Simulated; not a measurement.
# Al2CoO4: the cost of one run

Program: an electronic-structure code. Level of theory: DFT PBE+U (U_eff = 3.3 eV on Co 3d), scalar-relativistic, plane waves, PAW. These are calculated values, not measurements.

### Step 1. The starting structure

Symmetry: Fd-3m, No. 227, cubic system. Conventional cell: a = 8.080 Å, b = 8.080 Å, c = 8.080 Å, α = 90.00°, β = 90.00°, γ = 90.00°. Al (site symmetry -3m) has 6 O at 1.91 Å as nearest neighbours. Co (site symmetry -43m) has 4 O at 1.95 Å as nearest neighbours. O (site symmetry 3m) is surrounded by 3 Al at 1.91 Å and 1 Co at 1.95 Å.

Coordinates:

```
CELL_PARAMETERS angstrom
0.00000 4.04020 4.04020
4.04020 0.00000 4.04020
4.04020 4.04020 0.00000
ATOMIC_POSITIONS crystal
Al 0.62500 0.12500 0.62500
Al 0.12500 0.62500 0.62500
Al 0.62500 0.62500 0.12500
Al 0.62500 0.62500 0.62500
Co 0.00000 0.00000 0.00000
Co 0.25000 0.25000 0.25000
O 0.38947 0.83158 0.38947
O 0.86053 0.86053 0.86053
O 0.38947 0.38947 0.83158
O 0.83158 0.38947 0.38947
O 0.41842 0.86053 0.86053
O 0.86053 0.86053 0.41842
O 0.38947 0.38947 0.38947
O 0.86053 0.41842 0.86053
```

Starting moments: Co 3.00 μB.

### Step 2. First run, at the start cell

input.yaml

```yaml
crystal:
  lattice:
    - [0.0, 4.0402036295, 4.0402036295]
    - [4.0402036295, 0.0, 4.0402036295]
    - [4.0402036295, 4.0402036295, 0.0]
  atoms:
    - { symbol: Al, position: [0.625, 0.125, 0.625] }
    - { symbol: Al, position: [0.125, 0.625, 0.625] }
    - { symbol: Al, position: [0.625, 0.625, 0.125] }
    - { symbol: Al, position: [0.625, 0.625, 0.625] }
    - { symbol: Co, position: [0.0, 0.0, 0.0], spin: 3.0 }
    - { symbol: Co, position: [0.25, 0.25, 0.25], spin: 3.0 }
    - { symbol: O, position: [0.38947184, 0.83158449, 0.38947184] }
    - { symbol: O, position: [0.86052816, 0.86052816, 0.86052816] }
    - { symbol: O, position: [0.38947184, 0.38947184, 0.83158449] }
    - { symbol: O, position: [0.83158449, 0.38947184, 0.38947184] }
    - { symbol: O, position: [0.41841551, 0.86052816, 0.86052816] }
    - { symbol: O, position: [0.86052816, 0.86052816, 0.41841551] }
    - { symbol: O, position: [0.38947184, 0.38947184, 0.38947184] }
    - { symbol: O, position: [0.86052816, 0.41841551, 0.86052816] }
basis:
  ecutwfc: 420
  ecutrho_ratio: 4
kpoints:
  mp_grid: { grid: [3, 3, 3] }
hamiltonian:
  xc: pbe
  hubbard: { sites: [{ species: Co, l: d, u_eff: 3.3 }] }
scf:
  occupations: { method: gaussian, width: 0.05 }
output:
  forces: true
  stress: true
  eigenvalues: true
  populations: true
  hubbard: { sites: [{ species: Co, l: d }] }
magnetization:
  spin_polarized: true
```

Launch:

```
dft run input.yaml --threads 8 --pin off --max-ram 22528MiB --backend cpu --events-out ev --progress --plain --runs-dir out
```

What time and memory should one allow on 8 threads of Intel Xeon at 2.70GHz, shared host?

About 6.8 s, with a peak of 0.75 GiB.
